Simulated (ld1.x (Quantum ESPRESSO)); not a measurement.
**Pseudopotential generation for Zr: PAW, LDA (PW92)**

Aim: build the potential from the settings below, then test how well it stands in for the atom: other configurations, scattering, ghost states and the plane-wave cutoff that it needs.

Program: ld1.x (Quantum ESPRESSO) 7.5. Reference atom: LDA (PW92), scalar-relativistic, spherical and spin-unpolarised. All values are calculated.

## 1. The design

Typed settings, in words:

```json
{
  "element": "zirconium (Zr, Z = 40)",
  "type": "PAW",
  "frozen core": "[Ar] 3d10",
  "valence charge": "12",
  "reference configuration": "4s2 4p6 4d2 5s2 5p0",
  "partial waves": "4s (bound): rcut 1.55, rcutus 1.80 bohr; 5s (bound): rcut 1.55, rcutus 1.80 bohr; 4p (bound): rcut 2.15, rcutus 2.50 bohr; 5p (bound, empty): rcut 2.15, rcutus 2.50 bohr; 4d (bound): rcut 1.75, rcutus 1.85 bohr; 4d channel at 1.4 Ry: rcut 1.75, rcutus 1.85 bohr",
  "local potential": "all-electron potential smoothed inside 1.70 bohr (lloc = -2)",
  "core correction": "not asked for",
  "augmentation charge": "BESSEL, radius 1.25 bohr"
}
```

The nodes and maxima of the atom's own shells, from an earlier all-electron run, set the scale for the radii.

All-electron outer shells of the reference configuration (LDA (PW92), scalar-relativistic, ld1.x):

| shell | level (eV) | outermost node (bohr) | outermost maximum (bohr) |
| --- | --- | --- | --- |
| 3p | -317.23 | 0.18 | 0.40 |
| 3d | -174.94 | – | 0.35 |
| 4s | -54.52 | 0.55 | 1.08 |
| 4p | -32.51 | 0.56 | 1.17 |
| 5s | -4.59 | 1.47 | 3.11 |
| 4d | -3.73 | 0.58 | 1.61 |
| 5p | -1.55 | 1.70 | 4.15 |

## 2. Generating the potential

Contents of Zr.in:

```
 &input
   title='Zr', zed=40., rel=1, dft='PW', iswitch=3,
   config='[Kr] 4d2 5s2 5p0',
   nld=3, rlderiv=2.70, eminld=-6.0, emaxld=5.0, deld=0.02
 /
 &inputp
   pseudotype=3, lpaw=.true., tm=.true., lloc=-2, rcloc=1.70,
   nlcc=.false.,
   which_augfun='BESSEL', rmatch_augfun=1.25,
   file_pseudopw='Zr.UPF', file_wfcaegen='ae.wfc', file_wfcncgen='nc.wfc', file_beta='beta', file_chi='chi', file_wfcusgen='us.wfc'
 /
6
4S  1  0   2.00   0.00  1.55  1.80  0.0
5S  2  0   2.00   0.00  1.55  1.80  0.0
4P  2  1   6.00   0.00  2.15  2.50  0.0
5P  3  1   0.00   0.00  2.15  2.50  0.0
4D  3  2   2.00   0.00  1.75  1.85  0.0
4D  3  2   0.00   1.40  1.75  1.85  0.0
 &test
   configts(1)='4s2 4p6 4d2 5s2 5p0'
 /
```

The run is started by

```sh
$ ld1.x < Zr.in > Zr.out
```

The output, Zr.out (without the banner and most projector matrices):

```text
     Program LD1 v.7.5
     --------------------------- All-electron run ----------------------------

     Zr
     scalar relativistic calculation

     atomic number is 40.00
     dft =PW   lsd =0 sic =0 latt =0  beta=0.20 tr2=1.0E-14
     Exchange-correlation= PW
                           (   1   4   0   0   0   0   0)
     mesh =1225 r(mesh) = 100.59681 a.u. xmin = -7.00 dx = 0.01250
     1 Ry =  13.60569312 eV, c = 137.03599908

     n l     nl                  e(Ry)          e(Ha)          e(eV)
     1 0     1S 1( 2.00)     -1308.2102      -654.1051    -17799.1068
     2 0     2S 1( 2.00)      -181.3056       -90.6528     -2466.7888
     2 1     2P 1( 6.00)      -161.8104       -80.9052     -2201.5425
     3 0     3S 1( 2.00)       -29.6663       -14.8332      -403.6310
     3 1     3P 1( 6.00)       -23.3162       -11.6581      -317.2332
     4 0     4S 1( 2.00)        -4.0070        -2.0035       -54.5181
     4 1     4P 1( 6.00)        -2.3891        -1.1945       -32.5053
     3 2     3D 1(10.00)       -12.8578        -6.4289      -174.9399
     4 2     4D 1( 2.00)        -0.2745        -0.1373        -3.7348
     5 0     5S 1( 2.00)        -0.3373        -0.1686        -4.5890
     5 1     5P 1( 0.00)        -0.1137        -0.0568        -1.5468

     final scf error:  5.0E-15 reached in  39 iterations

     Etot =   -7189.194867 Ry,   -3594.597433 Ha,  -97813.979155 eV

     Ekin =    7389.820771 Ry,    3694.910386 Ha,  100543.633645 eV
     Encl =  -17318.651260 Ry,   -8659.325630 Ha, -235632.254344 eV
     Eh   =    2959.453707 Ry,    1479.726853 Ha,   40265.418949 eV
     Exc  =    -219.818085 Ry,    -109.909042 Ha,   -2990.777405 eV

     normalization and overlap integrals

     s(1S/1S) =  1.000000  <r> =   0.0371  <r2> =    0.0019  r(max) =   0.0241
     s(2S/2S) =  1.000000  <r> =   0.1628  <r2> =    0.0312  r(max) =   0.1368
     s(2P/2P) =  1.000000  <r> =   0.1418  <r2> =    0.0246  r(max) =   0.1093
     s(3S/3S) =  1.000000  <r> =   0.4594  <r2> =    0.2420  r(max) =   0.4111
     s(3P/3P) =  1.000000  <r> =   0.4628  <r2> =    0.2497  r(max) =   0.4010
     s(4S/4S) =  1.000000  <r> =   1.2117  <r2> =    1.6672  r(max) =   1.0764
     s(4P/4P) =  1.000000  <r> =   1.3688  <r2> =    2.1547  r(max) =   1.1748
     s(3D/3D) =  1.000000  <r> =   0.4528  <r2> =    0.2482  r(max) =   0.3451
     s(4D/4D) =  1.000000  <r> =   2.2959  <r2> =    6.6010  r(max) =   1.6058
     s(5S/5S) =  1.000000  <r> =   3.6949  <r2> =   15.5984  r(max) =   3.1147
     s(5P/5P) =  1.000000  <r> =   5.0707  <r2> =   29.8276  r(max) =   4.1521

     ------------------------ End of All-electron run ------------------------

     --------------------- Generating PAW atomic setup --------------------

      Generating local potential from pseudized AE potential:
      Matching radius rcloc =   1.7000
      Enforcing V''(0)=0 (lloc=-2)

      Local pseudo, rcloc= 1.709 Estimated cut-off energy=    10.78 Ry

      Computing core charge for PAW:

       r > 0.80 : true rho core
       r < 0.80 : rho core = a sin(br)/r    a=  20.71  b=   3.40

      Integrated core pseudo-charge :   6.20
      Wfc-us  4S rcutus= 1.797  Estimated cut-off energy=    16.57 Ry
      Wfc-us  5S rcutus= 1.797  Estimated cut-off energy=    32.67 Ry
      Wfc-us  4P rcutus= 2.487  Estimated cut-off energy=    14.05 Ry
      Wfc-us  5P rcutus= 2.487  Estimated cut-off energy=    26.48 Ry
      Wfc-us  4D rcutus= 1.842  Estimated cut-off energy=    33.05 Ry
      Wfc-us  4D rcutus= 1.842  Estimated cut-off energy=    39.27 Ry

     Required augmentation: BESSEL   radius:    1.250000
     Suggested rho cutoff for augmentation:  63.48 Ry

     Estimated PAW energy = -298.686485 Ryd

     The PAW screened D coefficients
     3.11884     1.17582     0.00000     0.00000     0.00000     0.00000
     1.17582     0.38031     0.00000     0.00000     0.00000     0.00000
     0.00000     0.00000    -1.22364     0.39351     0.00000     0.00000
     0.00000     0.00000     0.39351    -0.00353     0.00000     0.00000
     0.00000     0.00000     0.00000     0.00000    -0.27807    -0.26466
     0.00000     0.00000     0.00000     0.00000    -0.26466    -0.23493

     The PAW descreened D coefficients (US)
    -0.70740    -0.46874     0.00000     0.00000     0.00000     0.00000
    -0.46874    -0.31321     0.00000     0.00000     0.00000     0.00000
     0.00000     0.00000     3.25736    -1.20199     0.00000     0.00000
     0.00000     0.00000    -1.20199    -2.05280     0.00000     0.00000
     0.00000     0.00000     0.00000     0.00000     0.00777     0.07313
     0.00000     0.00000     0.00000     0.00000     0.07313     0.14824

     ------------------- End of pseudopotential generation -------------------

     [... the all-electron block is printed once more ...]


     Computing logarithmic derivative in   2.69767
     Computing logarithmic derivative in   2.69767
     Computing the partial wave expansion
     R is outside the sphere for l=    0 j= 0.00
     R is outside the sphere for l=    0 j= 0.00
     R is outside the sphere for l=    1 j= 0.00
     R is outside the sphere for l=    1 j= 0.00
     R is outside the sphere for l=    2 j= 0.00
     R is outside the sphere for l=    2 j= 0.00

     ---------------------- Testing the pseudopotential ----------------------

     Zr
     scalar relativistic calculation

     atomic number is 40.00   valence charge is 12.00
     dft = SLA  PW   NOGX NOGC   lsd =0 sic =0 latt =0  beta=0.20 tr2=1.0E-14
     mesh =1225 r(mesh) = 100.59681 xmin = -7.00 dx = 0.01250

     n l     nl             e AE (Ry)        e PS (Ry)    De AE-PS (Ry)
     1 0     4S   1( 2.00)       -4.00700       -4.00696       -0.00004
     2 1     4P   1( 6.00)       -2.38909       -2.38905       -0.00004
     3 2     4D   1( 2.00)       -0.27451       -0.27449       -0.00002
     2 0     5S   1( 2.00)       -0.33729       -0.33728       -0.00001
     3 1     5P   1( 0.00)       -0.11369       -0.11369        0.00000

     eps = 8.0E-15  iter =  7

     Etot =   -7189.194867 Ry,   -3594.597433 Ha,  -97813.979155 eV
     Etotps =  -298.686471 Ry,    -149.343235 Ha,   -4063.836458 eV

     Ekin =     138.466441 Ry,      69.233221 Ha,    1883.931909 eV
     Encl =    -291.312434 Ry,    -145.656217 Ha,   -3963.507576 eV
     Ehrt =      73.977736 Ry,      36.988868 Ha,    1006.518378 eV
     Ecxc =    -219.818214 Ry,    -109.909107 Ha,   -2990.779169 eV

     ---------------------- End of pseudopotential test ----------------------
```

Run time: 2.6 s. Hardware: 1 thread of Neoverse-V1, shared host. This counts the later configuration tests of the new file too.

Partial waves on a coarse radial grid (AE all-electron, PS pseudo):

| r (bohr) | 5s AE | 5s PS |
| --- | --- | --- |
| 0.125 | -0.1041 | -0.1389 |
| 0.250 | 0.1076 | -0.2639 |
| 0.375 | 0.1624 | -0.3630 |
| 0.500 | 0.0450 | -0.4280 |
| 0.625 | -0.1076 | -0.4553 |
| 0.750 | -0.2206 | -0.4457 |
| 0.875 | -0.2730 | -0.4041 |
| 1.000 | -0.2698 | -0.3379 |
| 1.125 | -0.2249 | -0.2549 |
| 1.250 | -0.1530 | -0.1630 |
| 1.375 | -0.0665 | -0.0681 |
| 1.500 | 0.0252 | 0.0257 |
| 1.625 | 0.1155 | 0.1159 |
| 1.750 | 0.2004 | 0.2004 |
| 1.875 | 0.2773 | 0.2773 |
| 2.000 | 0.3451 | 0.3451 |
| 2.125 | 0.4033 | 0.4033 |
| 2.250 | 0.4523 | 0.4523 |
| 2.375 | 0.4922 | 0.4922 |
| 2.500 | 0.5240 | 0.5240 |
| 2.625 | 0.5482 | 0.5482 |
| 2.750 | 0.5658 | 0.5658 |
| 2.875 | 0.5773 | 0.5773 |
| 3.000 | 0.5837 | 0.5837 |
| 3.125 | 0.5855 | 0.5855 |
| 3.250 | 0.5833 | 0.5833 |

(Continued in part 2 of 2.)
